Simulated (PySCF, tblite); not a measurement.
# C₈H₁₂Se: diradical character, part 2 of 2

tblite 0.8.0 and PySCF 2.14.0. Atoms count from 0.

## (6) Diradical character (C8H12Se (triplet)): CAM-B3LYP/LANL2DZ in toluene, other SCF options, geometry of multiplicity 1

Job settings and geometry (Å):

```
{"job": {"kind": "bs", "xc": "CAM-B3LYP", "basis": "LANL2DZ", "rks": true, "grid": 1, "scf": {"guess": "1e", "max_cycle": 97}, "x2c": false, "solvent": "toluene"}, "charge": 0, "high_spin_multiplicity": 3}
C     -1.373123    -1.060011     0.603058
C     -0.686213     0.100589    -0.130383
C     -1.016393     1.423418     0.574949
C     -1.213852     0.159858    -1.563410
C      0.819921    -0.115771    -0.103124
C      1.558132    -0.214059     1.128023
C      2.900359    -0.411609     0.996136
Se     3.401411    -0.501326    -0.785566
C      1.614767    -0.241877    -1.211302
H     -2.465663    -0.917250     0.612381
H     -1.155504    -2.019093     0.108881
H     -1.036275    -1.137070     1.647615
H     -0.523615     2.269451     0.072211
H     -0.685861     1.417990     1.624542
H     -2.103443     1.603350     0.566428
H     -1.021720    -0.780258    -2.103025
H     -2.301969     0.326067    -1.558731
H     -0.752450     0.983695    -2.129291
H      1.083777    -0.135524     2.108777
H      3.634372    -0.512382     1.794795
H      1.305502    -0.204303    -2.253905
```

Method: CAM-B3LYP/LANL2DZ high-spin, broken-symmetry and restricted single points, IEF-PCM toluene.

Log:

```text
high-spin state, multiplicity 3
final grid: 78440 points
cycle   1  E = -252.7623134212  dE =  7.879e+00  |g| = 5.066e+00  |ddm| = 1.006e+02
cycle   2  E = -256.8534818244  dE = -4.091e+00  |g| = 5.255e+00  |ddm| = 1.061e+02
cycle   3  E = -311.0703240120  dE = -5.422e+01  |g| = 3.469e+00  |ddm| = 2.516e+01
cycle   4  E = -320.4270120854  dE = -9.357e+00  |g| = 7.539e-01  |ddm| = 7.374e+00
cycle   5  E = -320.6868492335  dE = -2.598e-01  |g| = 5.271e-01  |ddm| = 2.178e+00
cycle   6  E = -320.8408914549  dE = -1.540e-01  |g| = 1.634e-01  |ddm| = 7.696e-01
cycle   7  E = -320.8551200535  dE = -1.423e-02  |g| = 1.122e-01  |ddm| = 3.340e-01
cycle   8  E = -320.8595644097  dE = -4.444e-03  |g| = 9.311e-02  |ddm| = 1.837e-01
cycle   9  E = -320.8664071801  dE = -6.843e-03  |g| = 2.660e-02  |ddm| = 1.846e-01
cycle  10  E = -320.8677979547  dE = -1.391e-03  |g| = 9.798e-03  |ddm| = 1.240e-01
cycle  11  E = -320.8680168759  dE = -2.189e-04  |g| = 6.343e-03  |ddm| = 2.794e-02
cycle  12  E = -320.8681807488  dE = -1.639e-04  |g| = 4.528e-03  |ddm| = 2.159e-02
cycle  13  E = -320.8684540150  dE = -2.733e-04  |g| = 3.331e-03  |ddm| = 4.683e-02
cycle  14  E = -320.8685387994  dE = -8.478e-05  |g| = 2.837e-03  |ddm| = 1.839e-02
cycle  15  E = -320.8686242963  dE = -8.550e-05  |g| = 2.716e-03  |ddm| = 2.165e-02
cycle  16  E = -320.8687965754  dE = -1.723e-04  |g| = 2.568e-03  |ddm| = 5.565e-02
cycle  17  E = -320.8691536294  dE = -3.571e-04  |g| = 2.508e-03  |ddm| = 1.359e-01
cycle  18  E = -320.8693214681  dE = -1.678e-04  |g| = 2.724e-03  |ddm| = 7.636e-02
cycle  19  E = -320.8693871880  dE = -6.572e-05  |g| = 1.891e-03  |ddm| = 3.307e-02
cycle  20  E = -320.8697507587  dE = -3.636e-04  |g| = 7.671e-03  |ddm| = 2.293e-01
cycle  21  E = -320.8697714481  dE = -2.069e-05  |g| = 4.812e-03  |ddm| = 9.903e-03
cycle  22  E = -320.8698295399  dE = -5.809e-05  |g| = 5.425e-03  |ddm| = 5.324e-02
cycle  23  E = -320.8698596319  dE = -3.009e-05  |g| = 1.570e-03  |ddm| = 1.164e-02
cycle  24  E = -320.8699103091  dE = -5.068e-05  |g| = 2.155e-03  |ddm| = 8.700e-02
cycle  25  E = -320.8698926250  dE =  1.768e-05  |g| = 1.648e-03  |ddm| = 5.087e-02
cycle  26  E = -320.8699155987  dE = -2.297e-05  |g| = 2.071e-04  |ddm| = 5.124e-02
cycle  27  E = -320.8699162561  dE = -6.574e-07  |g| = 1.657e-04  |ddm| = 1.266e-02
cycle  28  E = -320.8699163664  dE = -1.103e-07  |g| = 6.977e-05  |ddm| = 4.449e-03
cycle  29  E = -320.8699163829  dE = -1.654e-08  |g| = 2.602e-05  |ddm| = 7.562e-04
cycle  30  E = -320.8699163868  dE = -3.902e-09  |g| = 1.464e-05  |ddm| = 3.146e-04
converged SCF energy = -320.8699163868

broken-symmetry state, M_S = 0, start: spins of the second site flipped
final grid: 78440 points
cycle   1  E = -320.9687017667  dE = -1.036e-01  |g| = 7.797e-02  |ddm| = 7.867e-01
cycle   2  E = -320.9924225711  dE = -2.372e-02  |g| = 5.096e-02  |ddm| = 3.399e-01
cycle   3  E = -320.9999692362  dE = -7.547e-03  |g| = 3.939e-02  |ddm| = 1.667e-01
cycle   4  E = -321.0066008440  dE = -6.632e-03  |g| = 1.945e-02  |ddm| = 2.158e-01
cycle   5  E = -321.0080752856  dE = -1.474e-03  |g| = 1.482e-02  |ddm| = 7.817e-02
cycle   6  E = -321.0093391594  dE = -1.264e-03  |g| = 6.204e-03  |ddm| = 1.128e-01
cycle   7  E = -321.0095510543  dE = -2.119e-04  |g| = 2.127e-03  |ddm| = 5.095e-02
cycle   8  E = -321.0095672374  dE = -1.618e-05  |g| = 1.065e-03  |ddm| = 1.160e-02
cycle   9  E = -321.0095715074  dE = -4.270e-06  |g| = 4.041e-04  |ddm| = 7.032e-03
cycle  10  E = -321.0095720877  dE = -5.803e-07  |g| = 2.007e-04  |ddm| = 1.911e-03
cycle  11  E = -321.0095722506  dE = -1.629e-07  |g| = 1.046e-04  |ddm| = 1.080e-03
cycle  12  E = -321.0095722806  dE = -3.005e-08  |g| = 6.028e-05  |ddm| = 4.360e-04
cycle  13  E = -321.0095722873  dE = -6.606e-09  |g| = 2.973e-05  |ddm| = 2.105e-04
converged SCF energy = -321.0095722873

<S^2> high spin = 2.0192, broken symmetry = 0.0000
E(HS) - E(BS) = 30650.93 cm-1
J_noodleman = -30650.93 cm-1
J_unprojected = -15325.46 cm-1
J_yamaguchi = -15179.67 cm-1

restricted closed-shell singlet
final grid: 78440 points
cycle   1  E = -253.7122843314  dE =  6.425e+00  |g| = 6.921e+00  |ddm| = 1.353e+02
cycle   2  E = -257.5958661882  dE = -3.884e+00  |g| = 7.159e+00  |ddm| = 1.432e+02
cycle   3  E = -316.9514530388  dE = -5.936e+01  |g| = 3.417e+00  |ddm| = 3.952e+01
cycle   4  E = -320.3965135668  dE = -3.445e+00  |g| = 1.422e+00  |ddm| = 6.650e+00
cycle   5  E = -320.8374335649  dE = -4.409e-01  |g| = 7.027e-01  |ddm| = 1.855e+00
cycle   6  E = -320.9206452382  dE = -8.321e-02  |g| = 5.252e-01  |ddm| = 7.216e-01
cycle   7  E = -320.9778330391  dE = -5.719e-02  |g| = 3.064e-01  |ddm| = 5.685e-01
cycle   8  E = -321.0020847224  dE = -2.425e-02  |g| = 1.498e-01  |ddm| = 4.079e-01
cycle   9  E = -321.0093565182  dE = -7.272e-03  |g| = 2.374e-02  |ddm| = 2.193e-01
cycle  10  E = -321.0095218114  dE = -1.653e-04  |g| = 1.272e-02  |ddm| = 5.485e-02
cycle  11  E = -321.0095698904  dE = -4.808e-05  |g| = 2.069e-03  |ddm| = 1.552e-02
cycle  12  E = -321.0095720540  dE = -2.164e-06  |g| = 6.435e-04  |ddm| = 4.952e-03
cycle  13  E = -321.0095722674  dE = -2.134e-07  |g| = 2.286e-04  |ddm| = 1.770e-03
cycle  14  E = -321.0095722850  dE = -1.759e-08  |g| = 8.150e-05  |ddm| = 3.919e-04
cycle  15  E = -321.0095722889  dE = -3.874e-09  |g| = 2.032e-05  |ddm| = 2.612e-04
converged SCF energy = -321.0095722889
```

Run time: 54 s. Hardware: 1 thread of AMD EPYC 7R43, shared host; peak memory 1.2 GiB.

The broken-symmetry state collapsed to a closed shell, so its J has no meaning.

In short:

| quantity | value |
| --- | --- |
| closed shell less high spin | -87.6 kcal/mol |

## (7) Diradical character (C8H12Se (triplet)): CAM-B3LYP/def2-SVP, other SCF options, geometry of multiplicity 1

Job settings and geometry (Å):

```
{"job": {"kind": "bs", "xc": "CAM-B3LYP", "basis": "def2-SVP", "rks": true, "grid": 1, "scf": {"max_cycle": 99}}, "charge": 0, "high_spin_multiplicity": 3}
C     -0.726657    -0.560958     0.319138
C     -0.363144     0.053232    -0.068999
C     -0.537875     0.753273     0.304263
C     -0.642370     0.084597    -0.827357
C      0.433902    -0.061266    -0.054573
C      0.824563    -0.113280     0.596950
C      1.534870    -0.217823     0.527155
Se     1.800027    -0.265302    -0.415722
C      0.854535    -0.128001    -0.641021
H     -1.304829    -0.485409     0.324072
H     -0.611493    -1.068504     0.057620
H     -0.548397    -0.601737     0.871918
H     -0.277097     1.200993     0.038214
H     -0.362958     0.750400     0.859708
H     -1.113142     0.848493     0.299754
H     -0.540694    -0.412913    -1.112921
H     -1.218202     0.172555    -0.824880
H     -0.398197     0.520571    -1.126821
H      0.573535    -0.071719     1.115965
H      1.923310    -0.271153     0.949806
H      0.690872    -0.108117    -1.192767
```

With the program's defaults for keys left out, this is: CAM-B3LYP/def2-SVP high-spin, broken-symmetry and restricted single points, gas phase.

Log:

```text
high-spin state, multiplicity 3
final grid: 78440 points
cycle   1  E = -2687.3520898131  dE =  5.126e+01  |g| = 3.609e+00  |ddm| = 3.549e+02
cycle   2  E = -2649.3803958144  dE =  3.797e+01  |g| = 1.011e+01  |ddm| = 1.096e+04
cycle   3  E = -2691.4417641926  dE = -4.206e+01  |g| = 4.835e-01  |ddm| = 1.045e+04
cycle   4  E = -2691.4838996670  dE = -4.214e-02  |g| = 4.551e-01  |ddm| = 4.326e+02
cycle   5  E = -2691.5473125271  dE = -6.341e-02  |g| = 1.209e-01  |ddm| = 8.548e+01
cycle   6  E = -2691.5527961737  dE = -5.484e-03  |g| = 4.712e-02  |ddm| = 1.630e+02
cycle   7  E = -2691.5545636000  dE = -1.767e-03  |g| = 1.351e-02  |ddm| = 1.351e+02
cycle   8  E = -2691.5550464397  dE = -4.828e-04  |g| = 7.549e-03  |ddm| = 8.506e+01
cycle   9  E = -2691.5552668412  dE = -2.204e-04  |g| = 4.695e-03  |ddm| = 5.367e+01
cycle  10  E = -2691.5554084244  dE = -1.416e-04  |g| = 1.498e-03  |ddm| = 6.684e+01
cycle  11  E = -2691.5554219112  dE = -1.349e-05  |g| = 1.187e-03  |ddm| = 8.985e+00
cycle  12  E = -2691.5554287081  dE = -6.797e-06  |g| = 5.372e-04  |ddm| = 7.189e+00
cycle  13  E = -2691.5554306337  dE = -1.926e-06  |g| = 3.544e-04  |ddm| = 3.765e+00
cycle  14  E = -2691.5554313209  dE = -6.872e-07  |g| = 1.805e-04  |ddm| = 2.821e+00
cycle  15  E = -2691.5554316607  dE = -3.398e-07  |g| = 1.367e-04  |ddm| = 2.180e+00
cycle  16  E = -2691.5554318140  dE = -1.533e-07  |g| = 8.333e-05  |ddm| = 1.595e+00
cycle  17  E = -2691.5554318578  dE = -4.376e-08  |g| = 4.931e-05  |ddm| = 1.142e+00
cycle  18  E = -2691.5554318629  dE = -5.183e-09  |g| = 2.589e-05  |ddm| = 1.728e-01
converged SCF energy = -2691.5554318629

broken-symmetry state, M_S = 0, start: spins of the second site flipped
final grid: 78440 points
cycle   1  E = -2691.6800001574  dE = -1.279e-01  |g| = 1.949e-01  |ddm| = 5.799e+02
cycle   2  E = -2691.7003081471  dE = -2.031e-02  |g| = 1.903e-01  |ddm| = 1.620e+02
cycle   3  E = -2691.7129185013  dE = -1.261e-02  |g| = 4.749e-02  |ddm| = 1.084e+02
cycle   4  E = -2691.7160429698  dE = -3.124e-03  |g| = 2.290e-02  |ddm| = 6.103e+01
cycle   5  E = -2691.7169092928  dE = -8.663e-04  |g| = 1.182e-02  |ddm| = 2.886e+01
cycle   6  E = -2691.7171429524  dE = -2.337e-04  |g| = 4.088e-03  |ddm| = 1.773e+01
cycle   7  E = -2691.7171607125  dE = -1.776e-05  |g| = 1.560e-03  |ddm| = 1.887e+00
cycle   8  E = -2691.7171628602  dE = -2.148e-06  |g| = 6.256e-04  |ddm| = 6.617e-01
cycle   9  E = -2691.7171632720  dE = -4.118e-07  |g| = 1.375e-04  |ddm| = 4.419e-01
cycle  10  E = -2691.7171633089  dE = -3.686e-08  |g| = 7.260e-05  |ddm| = 1.135e-01
cycle  11  E = -2691.7171633144  dE = -5.507e-09  |g| = 2.594e-05  |ddm| = 2.615e-02
converged SCF energy = -2691.7171633144

<S^2> high spin = 2.0024, broken symmetry = 0.0000
E(HS) - E(BS) = 35495.95 cm-1
J_noodleman = -35495.95 cm-1
J_unprojected = -17747.98 cm-1
J_yamaguchi = -17726.72 cm-1

restricted closed-shell singlet
final grid: 78440 points
cycle   1  E = -2691.6936618745  dE = -7.505e-03  |g| = 4.160e-01  |ddm| = 2.511e+02
cycle   2  E = -2691.6842581624  dE =  9.404e-03  |g| = 5.117e-01  |ddm| = 1.487e+02
cycle   3  E = -2691.7169377931  dE = -3.268e-02  |g| = 3.553e-02  |ddm| = 6.129e+01
cycle   4  E = -2691.7171324932  dE = -1.947e-04  |g| = 1.433e-02  |ddm| = 5.542e+00
cycle   5  E = -2691.7171608477  dE = -2.835e-05  |g| = 1.884e-03  |ddm| = 2.115e+00
cycle   6  E = -2691.7171626747  dE = -1.827e-06  |g| = 1.046e-03  |ddm| = 7.388e-01
cycle   7  E = -2691.7171632102  dE = -5.355e-07  |g| = 2.576e-04  |ddm| = 3.704e-01
cycle   8  E = -2691.7171633096  dE = -9.944e-08  |g| = 9.883e-05  |ddm| = 2.323e-01
cycle   9  E = -2691.7171633148  dE = -5.190e-09  |g| = 3.724e-05  |ddm| = 3.827e-02
converged SCF energy = -2691.7171633148
```

Run time: 1.9 min. Hardware: 1 thread of AMD EPYC 7R43, shared host; peak memory 1.3 GiB.

Diagnosis: the input is at fault (coordinates in angstrom read as bohr), so its values are no properties of the molecule.

## (8) The levels compared

J for H = −2J S1·S2; the gap is low spin less high spin (projected; unprojected where the broken-symmetry state collapsed; or NEVPT2):

| step | level | geometry | J (cm⁻¹) | gap (kcal/mol) | time |
| --- | --- | --- | --- | --- | --- |
| 4 | CASSCF and SC-NEVPT2/def2-SVP (2,2) | geometry of multiplicity 1 | – | -92.2 | 49 s |
| 5 | CAM-B3LYP/def2-SVP | geometry of multiplicity 1 | – | -86.1 | 2.1 min |
| 6 | CAM-B3LYP/LANL2DZ in toluene, other SCF options | geometry of multiplicity 1 | – | -87.6 | 54 s |

CASSCF times leave out a start SCF that an earlier step had already made.

## (9) Results

This closing draws on all 2 parts.

| quantity | value |
| --- | --- |
| low less high spin (NEVPT2) (step 4, CASSCF and SC-NEVPT2/def2-SVP (2,2), geometry of multiplicity 1) | -92.2 kcal/mol |
| diradical index y0 (step 4, CASSCF and SC-NEVPT2/def2-SVP (2,2), geometry of multiplicity 1) | 0.08 |
| zero-field D (step 4, CASSCF and SC-NEVPT2/def2-SVP (2,2), geometry of multiplicity 1) | 0.083 cm⁻¹ |
| runs | 0 failed, 1 ended on unsound input |

In words: In step 4 y0 is under 0.15: in the low-spin state the magnetic electrons pair up in one orbital, so J is a formal number and only the gap is given.
